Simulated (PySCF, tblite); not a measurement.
# C6H7NO: deprotonation, part 2 of 4

tblite 0.8.0 and PySCF 2.14.0. Atoms count from 0. Earlier steps stand in the parts before.

### 8 Optimising the geometry at PBE0-D3(BJ)/ma-def2-SVP

This step treats C6H6NO−, `Nc1cccc([O-])c1`.

Job settings and geometry (Å):

```
{"job": {"xc": "PBE0", "basis": "ma-def2-SVP", "d3": "d3bj", "grid": 1, "kind": "geom"}, "charge": -1, "multiplicity": 1}
N      2.220100    -0.261657     1.172260
C      0.962098    -0.027109     0.543369
C      0.344644     1.211798     0.702452
C     -0.906389     1.402171     0.128514
C     -1.528574     0.411169    -0.586156
C     -0.932068    -0.876300    -0.783719
O     -1.484470    -1.794024    -1.449597
C      0.352032    -1.030017    -0.173207
H      2.775048     0.584904     1.226674
H      2.737240    -0.992654     0.697937
H      0.833123     2.002616     1.262428
H     -1.395316     2.367923     0.249597
H     -2.503626     0.589220    -1.027773
H      0.855860    -1.985415    -0.288114
```

Standard output:

```text
step   0  E = -361.61160107  max force = 0.015055
step   1  E = -361.61312528  max force = 0.001324
step   2  E = -361.61313950  max force = 0.000237
optimisation converged
```

It took 36 s on 1 thread of Arm Neoverse V2, shared host; peak memory 0.68 GiB.

Step by step:

```csv
step,energy from step 0 (eV),largest force component (eV/Å)
0,0.0000,0.7742
1,-0.0415,0.0681
2,-0.0419,0.0122
```

Close pairs (by a distance rule), those that changed most:

```
  bond  before (Å)  after (Å)  change (Å)
 C1–C7       1.375      1.391      +0.016
 C4–C5       1.433      1.448      +0.016
 C2–C3       1.390      1.404      +0.015
 C3–C4       1.371      1.385      +0.014
 C1–C2       1.393      1.407      +0.014
 C5–C7       1.430      1.444      +0.014
C7–H13       1.086      1.096      +0.010
C4–H12       1.085      1.095      +0.010
```

The next job starts from the end point, and lists it.

```csv
at the end point,value
point group (found at 0.08 Å tolerance),C1
"rotational constants (GHz, main isotopes)","3.775, 1.859, 1.247"
```

### 9 Single point (C6H6NO−, Nc1cccc([O-])c1): wB97X-D3(BJ)/ma-def2-TZVP

Geometry: PBE0-D3(BJ)/ma-def2-SVP.

Job settings and geometry (Å):

```
{"job": {"kind": "sp", "xc": "wB97X", "basis": "ma-def2-TZVP", "d3": "d3bj", "grid": 2}, "charge": -1, "multiplicity": 1}
N      2.251623    -0.231651     1.135414
C      0.984054    -0.013167     0.541736
C      0.355226     1.236000     0.699961
C     -0.914184     1.408030     0.125058
C     -1.553956     0.398049    -0.574567
C     -0.951562    -0.906666    -0.754712
O     -1.513863    -1.844543    -1.382726
C      0.356216    -1.039245    -0.156789
H      2.816105     0.610568     1.162606
H      2.765148    -0.975319     0.675082
H      0.840006     2.038906     1.263868
H     -1.414467     2.378464     0.236248
H     -2.542936     0.558310    -1.015499
H      0.856386    -2.008024    -0.272648
```

Standard output:

```text
coarse grid: 12384 points
cycle   1  E = -362.3608400639  dE =  1.701e+00  |g| = 9.186e-01  |ddm| = 4.543e+00
cycle   2  E = -362.0918699152  dE =  2.690e-01  |g| = 1.494e+00  |ddm| = 1.623e+02
cycle   3  E = -362.5500802507  dE = -4.582e-01  |g| = 1.552e-01  |ddm| = 1.597e+02
cycle   4  E = -362.5558779215  dE = -5.798e-03  |g| = 7.253e-02  |ddm| = 1.697e+00
cycle   5  E = -362.5573050497  dE = -1.427e-03  |g| = 1.421e-02  |ddm| = 1.064e+00
cycle   6  E = -362.5574027858  dE = -9.774e-05  |g| = 7.921e-03  |ddm| = 3.856e-01
cycle   7  E = -362.5574317242  dE = -2.894e-05  |g| = 2.899e-03  |ddm| = 1.442e-01
cycle   8  E = -362.5574389834  dE = -7.259e-06  |g| = 7.840e-04  |ddm| = 7.898e-02
final grid: 121680 points
cycle   9  E = -362.5367212391  dE = -5.432e-05  |g| = 4.699e-03  |ddm| = 1.454e-01
cycle  10  E = -362.5367199546  dE =  1.285e-06  |g| = 5.740e-03  |ddm| = 2.070e-02
cycle  11  E = -362.5367256861  dE = -5.732e-06  |g| = 5.272e-04  |ddm| = 1.280e-02
cycle  12  E = -362.5367257788  dE = -9.270e-08  |g| = 2.715e-04  |ddm| = 2.717e-03
cycle  13  E = -362.5367258044  dE = -2.565e-08  |g| = 7.972e-05  |ddm| = 1.907e-03
cycle  14  E = -362.5367258109  dE = -6.522e-09  |g| = 4.495e-05  |ddm| = 1.237e-03
converged SCF energy = -362.5367258109
```

Wall time 34 s (1 thread of Arm Neoverse V2, shared host); peak memory 1.3 GiB.

### 10 Relaxing the molecule with GFN2-xTB

This step treats C₆H₆NO−, `[NH-]c1cccc(O)c1`.

Job settings and geometry (Å):

```
{"job": {"kind": "relax", "xc": "GFN2-xTB", "basis": "xTB"}, "charge": -1, "multiplicity": 1}
N      2.244200    -0.252800     1.099500
C      0.985100    -0.009900     0.499400
C      0.364800     1.212500     0.684800
C     -0.912900     1.433600     0.104600
C     -1.558400     0.407600    -0.579900
C     -0.921900    -0.822300    -0.753600
O     -1.474800    -1.842900    -1.434400
C      0.363900    -1.026400    -0.191200
H      2.785600    -1.021100     0.741500
H      0.824000     2.017000     1.251300
H     -1.412200     2.381100     0.245600
H     -2.553300     0.571300    -1.025600
H     -2.349200    -1.579300    -1.738200
H      0.832600    -2.012300    -0.342700
```

Standard output:

```text
step      E/eV     max force
  0    -626.74624    6.181
  1    -627.17114    2.278
  2    -627.28938    0.862
  3    -627.32033    0.707
  4    -627.37201    0.525
  5    -627.38243    0.291
  6    -627.39054    0.254
  7    -627.39598    0.195
  8    -627.39929    0.145
  9    -627.40156    0.133
 10    -627.40341    0.097
 11    -627.40452    0.091
 12    -627.40518    0.068
 13    -627.40573    0.061
 14    -627.40621    0.058
 15    -627.40654    0.050
 16    -627.40676    0.043
 17    -627.40697    0.041
 18    -627.40721    0.053
 19    -627.40741    0.042
 20    -627.40755    0.034
 21    -627.40765    0.026
 22    -627.40772    0.021
 23    -627.40778    0.020
 24    -627.40783    0.016
 25    -627.40789    0.019
 26    -627.40796    0.027
 27    -627.40806    0.029
 28    -627.40815    0.023
 29    -627.40822    0.021
 30    -627.40827    0.023
 31    -627.40833    0.024
 32    -627.40837    0.017
 33    -627.40839    0.007
```

Hardware: 1 thread of Arm Neoverse V2, shared host.

Along the way: (not every step is listed)

```
step  energy from step 0 (eV)  largest force (eV/Å)
   0                   0.0000                6.1811
   1                  -0.4249                2.2779
   2                  -0.5431                0.8616
   3                  -0.5741                0.7073
   4                  -0.6258                0.5248
   5                  -0.6362                0.2906
   6                  -0.6443                0.2544
   7                  -0.6497                0.1953
   8                  -0.6531                0.1452
  10                  -0.6572                0.0970
  12                  -0.6589                0.0684
  14                  -0.6600                0.0582
  16                  -0.6605                0.0429
  18                  -0.6610                0.0535
  20                  -0.6613                0.0344
  22                  -0.6615                0.0207
  24                  -0.6616                0.0156
  26                  -0.6617                0.0268
  28                  -0.6619                0.0233
  29                  -0.6620                0.0215
  30                  -0.6620                0.0227
  31                  -0.6621                0.0239
  32                  -0.6621                0.0167
  33                  -0.6622                0.0073
```

Distances of close pairs at the start and the end, largest changes first:

```
  bond  before (Å)  after (Å)  change (Å)
 N0–C1       1.416      1.312      -0.104
 C5–O6       1.346      1.404      +0.058
 C1–C7       1.377      1.435      +0.058
 C2–C3       1.421      1.366      -0.055
 C5–C7       1.418      1.369      -0.049
 C1–C2       1.383      1.432      +0.048
 N0–H8       1.006      1.027      +0.021
C7–H13       1.102      1.085      -0.017
```

The end geometry stands in the next job.

### 11 Harmonic vibrations with GFN2-xTB

Job settings and geometry (Å):

```
{"job": {"kind": "ir", "xc": "GFN2-xTB", "basis": "xTB"}, "charge": -1, "multiplicity": 1}
N      2.257776    -0.135296     1.036880
C      1.061690    -0.016681     0.511829
C      0.348661     1.215967     0.659992
C     -0.898732     1.399126     0.134498
C     -1.548135     0.391670    -0.580454
C     -0.882827    -0.821142    -0.743508
O     -1.502287    -1.859715    -1.456720
C      0.366849    -1.032617    -0.225219
H      2.644715    -1.068079     0.850691
H      0.836751     2.010396     1.210936
H     -1.408078     2.351181     0.271731
H     -2.540367     0.541990    -0.999208
H     -2.362618    -1.524860    -1.732778
H      0.844045    -1.995537    -0.377570
```

Standard output:

```text
mode    cm-1     km/mol
  1     180.6      0.54
  2     210.5      0.03
  3     317.7      6.34
  4     352.1    136.65
  5     404.1      0.29
  6     449.4      6.61
  7     489.8      3.07
  8     508.0      0.94
  9     577.4      9.78
 10     632.2     12.59
 11     694.6     27.43
 12     724.8     47.49
 13     742.6     10.98
 14     766.3     17.32
 15     820.3      1.00
 16     897.7      0.08
 17     948.0      8.42
 18     975.8     87.05
 19    1106.2     13.81
 20    1146.1    120.41
 21    1170.5     33.41
 22    1178.9     70.31
 23    1183.9     83.65
 24    1301.1     14.80
 25    1365.0     12.82
 26    1401.4    103.87
 27    1505.8     39.65
 28    1524.7    170.43
 29    1550.7    149.52
 30    1643.8    482.17
 31    2954.8     86.82
 32    2976.1    331.61
 33    3011.0    124.12
 34    3037.7    118.91
 35    3204.1    221.89
 36    3532.9      7.24
ZPE 272.071  H(298)-E 292.458  G(298)-E 191.749 kJ/mol  S 337.78 J/(mol K)
```

Hardware: 1 thread of Arm Neoverse V2, shared host.

The strongest bands and the atoms that carry them (share of the mass-weighted mode):

| cm⁻¹ | km/mol | atoms |
| --- | --- | --- |
| 352 | 136.7 | H12 88 % |
| 1146 | 120.4 | H12 64 %, H13 13 % |
| 1525 | 170.4 | C4 39 %, C5 17 %, C3 11 %, C1 11 % |
| 1551 | 149.5 | C1 44 %, N0 19 %, C5 15 % |
| 1644 | 482.2 | C2 21 %, C3 18 %, C5 17 %, C1 17 % |
| 2976 | 331.6 | H11 56 %, H10 34 % |
| 3011 | 124.1 | H13 90 % |
| 3204 | 221.9 | H8 93 % |

### 12 Relaxing the molecule at PBE0-D3(BJ)/ma-def2-SVP

This step treats C₆H₆NO−, `[NH-]c1cccc(O)c1`.

The job, as its differences from that of step 11:

```diff
@@ -1,2 +1,2 @@
-{"job": {"kind": "ir", "xc": "GFN2-xTB", "basis": "xTB"}, "charge": -1, "multiplicity": 1}
+{"job": {"xc": "PBE0", "basis": "ma-def2-SVP", "d3": "d3bj", "grid": 1, "kind": "geom"}, "charge": -1, "multiplicity": 1}
 N      2.257776    -0.135296     1.036880
```

Standard output:

```text
step   0  E = -361.58211207  max force = 0.018213
step   1  E = -361.58410348  max force = 0.002153
step   2  E = -361.58414768  max force = 0.001064
step   3  E = -361.58415733  max force = 0.000961
step   4  E = -361.58416557  max force = 0.000372
optimisation converged
```

It took 57 s on 1 thread of Arm Neoverse V2, shared host; peak memory 0.68 GiB.

Relaxation path:

| step | energy from step 0 (eV) | largest force component (eV/Å) |
| --- | --- | --- |
| 0 | 0.0000 | 0.9366 |
| 1 | -0.0542 | 0.1107 |
| 2 | -0.0554 | 0.0547 |
| 3 | -0.0557 | 0.0494 |
| 4 | -0.0559 | 0.0191 |

Distances of close pairs at the start and the end, largest changes first:

```
 bond  before (Å)  after (Å)  change (Å)
C5–O6       1.404      1.381      -0.023
C1–C2       1.432      1.448      +0.016
C3–C4       1.396      1.410      +0.014
C5–C7       1.369      1.383      +0.014
C2–C3       1.366      1.380      +0.014
N0–C1       1.312      1.324      +0.013
C4–C5       1.393      1.404      +0.011
C1–C7       1.435      1.446      +0.011
```

The final coordinates are the input of the step that follows.

```csv
at the end point,value
point group (found at 0.08 Å tolerance),Cs
"rotational constants (GHz, main isotopes)","3.793, 1.860, 1.248"
```

### 13 Single point (C₆H₆NO−, [NH-]c1cccc(O)c1): wB97X-D3(BJ)/ma-def2-TZVP

Geometry: PBE0-D3(BJ)/ma-def2-SVP.

Job settings and geometry (Å):

```
{"job": {"kind": "sp", "xc": "wB97X", "basis": "ma-def2-TZVP", "d3": "d3bj", "grid": 2}, "charge": -1, "multiplicity": 1}
N      2.314254    -0.126531     0.988808
C      1.095416    -0.004489     0.485793
C      0.379880     1.248626     0.605044
C     -0.890472     1.421408     0.095014
C     -1.580779     0.390634    -0.574284
C     -0.913509    -0.838522    -0.701559
O     -1.533591    -1.896332    -1.336195
C      0.361267    -1.041578    -0.204590
H      2.648152    -1.076205     0.805797
H      0.891112     2.065355     1.122251
H     -1.383111     2.393944     0.214739
H     -2.589934     0.533591    -0.974677
H     -2.397733    -1.585634    -1.619797
H      0.822957    -2.024885    -0.339818
```

Standard output:

```text
coarse grid: 12384 points
cycle   1  E = -362.3810667857  dE =  1.674e+00  |g| = 7.743e-01  |ddm| = 4.190e+00
cycle   2  E = -362.3927961796  dE = -1.173e-02  |g| = 8.360e-01  |ddm| = 1.018e+01
cycle   3  E = -362.5261803574  dE = -1.334e-01  |g| = 9.989e-02  |ddm| = 7.349e+00
cycle   4  E = -362.5284493712  dE = -2.269e-03  |g| = 4.856e-02  |ddm| = 2.864e-01
cycle   5  E = -362.5290838187  dE = -6.344e-04  |g| = 9.751e-03  |ddm| = 3.081e-01
cycle   6  E = -362.5291259985  dE = -4.218e-05  |g| = 5.772e-03  |ddm| = 5.435e-02
cycle   7  E = -362.5291394046  dE = -1.341e-05  |g| = 1.932e-03  |ddm| = 4.543e-02
cycle   8  E = -362.5291436251  dE = -4.221e-06  |g| = 6.581e-04  |ddm| = 2.691e-02
final grid: 121680 points
cycle   9  E = -362.5085173754  dE = -5.778e-05  |g| = 3.941e-03  |ddm| = 1.420e-01
cycle  10  E = -362.5085182010  dE = -8.256e-07  |g| = 3.726e-03  |ddm| = 1.547e-02
cycle  11  E = -362.5085205574  dE = -2.356e-06  |g| = 4.573e-04  |ddm| = 3.830e-03
cycle  12  E = -362.5085206227  dE = -6.529e-08  |g| = 2.197e-04  |ddm| = 1.847e-03
cycle  13  E = -362.5085206381  dE = -1.546e-08  |g| = 5.622e-05  |ddm| = 1.314e-03
cycle  14  E = -362.5085206421  dE = -3.960e-09  |g| = 3.631e-05  |ddm| = 6.832e-04
converged SCF energy = -362.5085206421
```

Wall time 28 s (1 thread of Arm Neoverse V2, shared host); peak memory 1.3 GiB.

### 14 Geometry optimisation with GFN2-xTB

This step treats C₆H₆NO−, `NC1=CC(O)=C=C[CH-]1`.

Job settings and geometry (Å):

```
{"job": {"kind": "relax", "xc": "GFN2-xTB", "basis": "xTB"}, "charge": -1, "multiplicity": 1}
N      2.244200    -0.252800     1.099500
C      0.985100    -0.009900     0.499400
C      0.364800     1.212500     0.684800
C     -0.912900     1.433600     0.104600
C     -1.558400     0.407600    -0.579900
C     -0.921900    -0.822300    -0.753600
O     -1.474800    -1.842900    -1.434400
C      0.363900    -1.026400    -0.191200
H      2.783200     0.557800     1.357500
H      2.767200    -1.016900     0.748000
H      0.826400     2.015700     1.239100
H     -1.413700     2.378400     0.252300
H     -2.349200    -1.579300    -1.738200
H      0.832600    -2.012300    -0.342700
```

Standard output:

```text
step      E/eV     max force
  0    -625.10853    3.998
  1    -625.34833    1.401
  2    -625.39924    0.659
  3    -625.43384    0.495
  4    -625.45906    0.471
  5    -625.46989    0.331
  6    -625.47803    0.197
  7    -625.48213    0.229
  8    -625.48434    0.135
  9    -625.48579    0.145
 10    -625.48752    0.129
 11    -625.48922    0.141
 12    -625.49041    0.088
 13    -625.49114    0.069
 14    -625.49174    0.071
 15    -625.49237    0.080
 16    -625.49287    0.051
 17    -625.49320    0.040
 18    -625.49346    0.049
 19    -625.49376    0.064
 20    -625.49402    0.044
 21    -625.49420    0.031
 22    -625.49432    0.026
 23    -625.49444    0.042
 24    -625.49458    0.039
 25    -625.49470    0.027
 26    -625.49479    0.023
 27    -625.49486    0.033
 28    -625.49493    0.030
 29    -625.49500    0.019
 30    -625.49504    0.014
 31    -625.49506    0.013
 32    -625.49508    0.013
 33    -625.49509    0.009
```

Step by step: (not every step is listed)

```
step  energy from step 0 (eV)  largest force (eV/Å)
   0                   0.0000                3.9980
   1                  -0.2398                1.4014
   2                  -0.2907                0.6594
   3                  -0.3253                0.4945
   4                  -0.3505                0.4707
   5                  -0.3614                0.3308
   6                  -0.3695                0.1974
   7                  -0.3736                0.2294
   8                  -0.3758                0.1347
  10                  -0.3790                0.1287
  12                  -0.3819                0.0882
  14                  -0.3832                0.0715
  16                  -0.3843                0.0515
  18                  -0.3849                0.0492
  20                  -0.3855                0.0438
  22                  -0.3858                0.0263
  24                  -0.3861                0.0392
  26                  -0.3863                0.0235
  28                  -0.3864                0.0297
  29                  -0.3865                0.0192
  30                  -0.3865                0.0136
  31                  -0.3865                0.0132
  32                  -0.3866                0.0131
  33                  -0.3866                0.0090
```

Distances of close pairs at the start and the end, largest changes first:

```csv
bond,before (Å),after (Å),change (Å)
C5–O6,1.346,1.417,+0.071
C5–C7,1.418,1.385,-0.033
C2–C3,1.421,1.393,-0.027
N0–H9,0.990,1.016,+0.025
N0–C1,1.416,1.436,+0.020
C3–H11,1.079,1.097,+0.018
C4–C5,1.396,1.410,+0.014
C7–H13,1.102,1.088,-0.014
```

The next job starts from the end point, and lists it.

(Part 2 of 4 ends here.)
